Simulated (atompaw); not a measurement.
# Pseudopotential generation for Yb: PAW (atompaw), PBE

Do these settings give a usable potential? It is generated, then checked for scattering, ghosts and hardness.

Program: atompaw 4.2.0.5. Reference atom: PBE, scalar-relativistic, spherical and spin-unpolarised. All values are calculated.

## (1) Settings

Typed settings, in words:

| Item | Value |
| --- | --- |
| element | ytterbium (Yb, Z = 70) |
| type | PAW |
| frozen core | [Kr] 4d10 |
| valence charge | 24 |
| reference configuration | 4f14 5s2 5p6 5d0 6s2 6p0 |
| partial waves | 5s (bound): rc 1.70 bohr; 6s (bound): rc 2.25 bohr; 5p (bound): rc 1.65 bohr; 6p (bound, empty): rc 3.00 bohr; 5d (bound, empty): rc 3.00 bohr; 5d channel at 1.3 Ry: rc 3.00 bohr; 4f (bound): rc 1.35 bohr; 4f channel at 0.6 Ry: rc 1.35 bohr |
| local potential | bessel scheme, radius 2.05 bohr |
| core correction | smooth core density matched at 2.30 bohr |
| augmentation charge | besselshape compensation charge, radius 3.00 bohr; PAW radius 3.00 bohr; waves and projectors: custom rrkj gramschmidtortho |

An earlier all-electron run gives the scale for the radii.

All-electron outer shells of the reference configuration (PBE, scalar-relativistic, ld1.x):

```
shell  level (eV)  outermost node (bohr)  outermost maximum (bohr)
   4p     -338.25                   0.26                      0.48
   4d     -177.93                   0.24                      0.49
   5s      -54.92                   0.58                      1.07
   5p      -27.42                   0.62                      1.24
   6s       -3.92                   1.47                      3.28
   4f       -3.01                      –                      0.49
   6p       -1.11                   1.81                      4.66
   5d       -0.67                   0.70                      2.12
```

## (2) Generating the potential

Input file Yb.input:

```
Yb 70
GGA-PBE scalarrelativistic loggrid 2001 logderivrange -6 5 276
6 6 5 4 0 0
6 1 0
5 2 0
0 0 0
c
c
c
c
v
v
c
c
c
v
v
c
c
v
v
3
3.00 3.00 2.05 2.30
n
n
y
1.3
n
y
0.6
n
custom rrkj gramschmidtortho besselshape
bessel
1.70
2.25
1.65
3.00
3.00
3.00
1.35
1.35
PWSCFOUT
UPFDX 0.0125d0 UPFXMIN -7.d0 UPFZMESH 70.d0
END
```

Run with:

```sh
$ atompaw < Yb.input > Yb.log
```

Output in the file Yb (summary file):

```text
 Completed calculations for Yb (AE)

 Exchange-correlation type: GGA, Perdew-Burke-Ernzerhof

 Radial integration grid is logarithmic 
 r0 =   9.7284957E-05 h =   6.8099470E-03   n =      2001 rmax =   8.0000000E+01

 Scalar relativistic calculation

 AEatom converged in  72 iterations
   nz     =  70.00
   delta  =       1.908638266126E-15

 All Electron Orbital energies:         
  n  l      occupancy      energy
  1  0      2.0000000E+00 -4.5014853E+03
  2  0      2.0000000E+00 -7.6265601E+02
  3  0      2.0000000E+00 -1.7190184E+02
  4  0      2.0000000E+00 -3.3818710E+01
  5  0      2.0000000E+00 -4.0371736E+00
  6  0      2.0000000E+00 -2.8813372E-01
  2  1      6.0000000E+00 -6.7208929E+02
  3  1      6.0000000E+00 -1.4460612E+02
  4  1      6.0000000E+00 -2.4861437E+01
  5  1      6.0000000E+00 -2.0157664E+00
  6  1      0.0000000E+00 -8.1342736E-02
  3  2      1.0000000E+01 -1.1139965E+02
  4  2      1.0000000E+01 -1.3078161E+01
  5  2      0.0000000E+00 -4.9093277E-02
  4  3      1.4000000E+01 -2.2178771E-01

 Total energy
   Total                    :   -28119.60969856126758

 ---
 Completed calculations for Yb (SC)

 Exchange-correlation type: GGA, Perdew-Burke-Ernzerhof

 Radial integration grid is logarithmic 
 r0 =   9.7284957E-05 h =   6.8099470E-03   n =      2001 rmax =   8.0000000E+01

 Scalar relativistic calculation

 SCatom converged in   4 iterations
   nz     =  70.00
   delta  =       1.173813590436E-14

 Valence Electron Orbital energies:         
  n  l      occupancy      energy
   5  0      2.0000000E+00 -4.0371736E+00
   6  0      2.0000000E+00 -2.8813372E-01
   5  1      6.0000000E+00 -2.0157664E+00
   6  1      0.0000000E+00 -8.1342736E-02
   5  2      0.0000000E+00 -4.9093277E-02
   4  3      1.4000000E+01 -2.2178771E-01

 Total energy
   Total                    :   -28119.60969856706652
   Valence                  :    -1011.40768072749438

 PAW parameters: 
       lmax =            3
         rc =    3.0029675806369642     
        irc =         1519
   rc_shape =    3.0029675806369642     
    rc_vloc =    2.0507978645467251     
    rc_core =    2.3025177652348368     
   Vloc: truncated form - Vps(r)=A.sin(qr)/r for r<rc
   Projector type: RRKJ pseudization + Gram-Schmidt ortho.
   Bessel compensation charge shape zeroed at rc

 Number of basis functions     8
 No.   n  nodes  l      Energy         Cp coeff         Occ
  1    5    4    0   -0.4037174E+01  0.1000000E+01  0.2000000E+01
  2    6    5    0   -0.2881337E+00  0.1941846E+01  0.2000000E+01
  3    5    3    1   -0.2015766E+01  0.1000000E+01  0.6000000E+01
  4    6    4    1   -0.8134274E-01  0.1031004E+01  0.0000000E+00
  5    5    2    2   -0.4909328E-01  0.1000000E+01  0.0000000E+00
  6  999    3    2    0.1300000E+01  0.8506219E+00  0.0000000E+00
  7    4    0    3   -0.2217877E+00  0.1000000E+01  0.1400000E+02
  8  999    1    3    0.6000000E+00  0.1061232E+00  0.0000000E+00

 Eigenvalues of overlap operator (in the basis of projectors):
    1        6.94732158E-02
    2        1.70324791E-01
    3        4.38744557E-01
    4        6.37337090E+00
    5        6.75672220E+00
    6        2.75147598E+01
    7        1.19528251E+02
    8        6.24732449E+02

 Orbital leakage outside PAW augmentation regions
   orb  is_core?  %out_of_sphere
   1 0    T           0.00
   2 0    T           0.00
   3 0    T           0.00
   4 0    T           0.00
   5 0    F           0.12
   6 0    F          72.41
   2 1    T           0.00
   3 1    T           0.00
   4 1    T           0.00
   5 1    F           1.20
   6 1    F          93.53
   3 2    T           0.00
   4 2    T           0.00
   5 2    F          57.52
   4 3    F           0.64

 Summary of PAW energies
   Total valence energy     :  -1011.40767914912306
   Smooth energy            :     50.10216163022648
   One center               :  -1061.50984077934959
   Smooth kinetic           :    102.50383781683234
   Vloc energy              :    -30.95194095930735
   Smooth exch-corr         :    -24.21363698204349
   One-center xc            :   -561.33475328330678
```

It took 25 s on 1 thread of AMD EPYC 9R45, shared host.

Partial waves on a coarse radial grid (AE all-electron, PS pseudo):

```tsv
r (bohr)	6p AE	6p PS
0.115	-0.0413	-0.0003
0.231	-0.0161	-0.0013
0.346	0.0815	-0.0027
0.462	0.0846	-0.0044
0.577	0.0236	-0.0061
0.692	-0.0505	-0.0074
0.808	-0.1117	-0.0080
0.923	-0.1505	-0.0075
1.038	-0.1681	-0.0054
1.154	-0.1677	-0.0015
1.269	-0.1536	0.0045
1.385	-0.1295	0.0130
1.500	-0.0989	0.0240
1.615	-0.0644	0.0376
1.731	-0.0273	0.0539
1.846	0.0103	0.0725
1.962	0.0479	0.0936
2.077	0.0844	0.1163
2.192	0.1195	0.1405
2.308	0.1531	0.1660
2.423	0.1847	0.1919
2.538	0.2143	0.2179
2.654	0.2423	0.2437
2.769	0.2680	0.2684
2.885	0.2919	0.2920
3.000	0.3138	0.3138
```

## (3) Logarithmic derivatives

Taken from the files of the generation run. The phase is arctan(r·u′/u) with u = r·R, unwrapped, with energies in Ry. A pole is an energy at which the radial function vanishes at the test radius. The pseudo phase is shifted by a multiple of π to meet the all-electron one at the reference energy. Levels narrower than the energy grid can be missing from the poles. The last column is the largest difference on the grid between −1 and +1 Ry.

```tsv
channel	radius (bohr)	reference (Ry)	poles AE	poles PS	window around the reference with phases within 0.05 rad (Ry)	largest difference near zero (rad)
s	3.00	-0.29	-4.01, 1.82	-4.01, 1.82	below 4.6	0.000
p	3.00	-0.08	-1.93, 3.13	-1.93, 2.41	below 0.6	0.087
d	3.00	-0.05	0.66	0.66, 4.82	below 2.3	0.001
f	3.00	-0.22	-0.22, 3.40	-0.22, 3.42	the whole range	0.001
```

Phases (rad) along the scan:

```tsv
E (Ry)	p AE	p PS	f AE	f PS
-6.00	1.428	1.426	1.442	1.442
-5.52	1.421	1.419	1.438	1.438
-5.04	1.413	1.411	1.432	1.432
-4.56	1.403	1.401	1.426	1.426
-4.08	1.391	1.389	1.419	1.419
-3.60	1.375	1.372	1.411	1.411
-3.12	1.351	1.349	1.402	1.402
-2.64	1.306	1.303	1.390	1.390
-2.16	0.924	0.917	1.376	1.377
-1.68	-1.734	-1.735	1.359	1.359
-1.20	-1.821	-1.823	1.334	1.334
-0.72	-1.900	-1.901	1.297	1.297
-0.24	-2.026	-2.026	0.471	0.471
0.24	-2.322	-2.325	-1.921	-1.921
0.72	-3.239	-3.305	-2.065	-2.065
1.20	-4.165	-4.243	-2.429	-2.429
1.68	-4.463	-4.531	-3.558	-3.556
2.16	-4.589	-4.662	-4.322	-4.320
2.64	-4.661	-4.753	-4.556	-4.554
3.12	-4.711	-4.846	-4.667	-4.664
3.60	-4.752	-4.989	-4.741	-4.737
4.08	-4.792	-5.391	-4.807	-4.800
4.56	-4.837	-6.841	-4.888	-4.872
```

## (4) Plane-wave convergence, by spherical Bessel functions

A separate test, outside the generator: the pseudo-atom's Hamiltonian at the reference potential is diagonalised in spherical Bessel functions j_l(qr) that vanish at 20 bohr, with q² up to the cutoff.

All-electron valence levels (Ry): 5s -4.0372, 6s -0.2881, 5p -2.0158, 6p -0.0813, 5d -0.0491, 4f -0.2218. The lowest levels of each channel (Ry) by cutoff; the last column sums, over occupied levels, occupation times the distance from the level at 400 Ry. A positive value at high cutoff is not a bound level.

```tsv
cutoff (Ry)	s #1	s #2	p #1	p #2	d #1	f #1	Σ f·Δε (mRy)
8	-3.9649	-0.2466	-0.9460	-0.0812	-0.0471	0.0978	11119.8
15	-4.0294	-0.2806	-1.9487	-0.0813	-0.0490	0.0978	4906.1
30	-4.0369	-0.2880	-2.0154	-0.0813	-0.0491	0.0977	4475.8
45	-4.0371	-0.2881	-2.0156	-0.0813	-0.0491	-0.0624	2232.3
70	-4.0371	-0.2881	-2.0157	-0.0813	-0.0491	-0.2184	47.9
100	-4.0371	-0.2881	-2.0157	-0.0813	-0.0491	-0.2210	10.3
110	-4.0371	-0.2881	-2.0157	-0.0813	-0.0491	-0.2214	4.8
160	-4.0371	-0.2881	-2.0157	-0.0813	-0.0491	-0.2217	1.0
180	-4.0371	-0.2881	-2.0157	-0.0813	-0.0491	-0.2217	0.4
230	-4.0372	-0.2881	-2.0157	-0.0813	-0.0491	-0.2218	0.1
400	-4.0372	-0.2881	-2.0157	-0.0813	-0.0491	-0.2218	0.0
```

The sum stays within 10 mRy from 110 Ry and within 1 mRy from 180 Ry. The sum leaves out empty levels, which can need more. Ghost test: no level below the all-electron spectrum of its channel (s, p, d, f tested).

## (5) Summary of results

| quantity | value |
| --- | --- |
| cutoffs for 10 and 1 mRy, occupied levels | 110 Ry and 180 Ry |
| bound ghosts | none found |
| largest phase difference near zero energy, channels read | 0.087 rad |
| lowest eigenvalue of the overlap (Bessel basis) | 0.081 (s) |
| share of valence orbitals outside the PAW sphere | 5s 0 %, 6s 72 %, 5p 1 %, 6p 94 %, 5d 58 %, 4f 1 % |
| UPF file | written |

**Reading.** It counts as hard, with 110 Ry needed at the looser tolerance. The slowest occupied level is 4f: taken alone it needs 100 Ry to come within 1 mRy, against 30 Ry for 5p. No bound ghost shows below the valence levels. Of the channels read, p scatters worst near zero energy, by up to 0.09 rad. These are tests on the free atom; a crystal test is still owed.
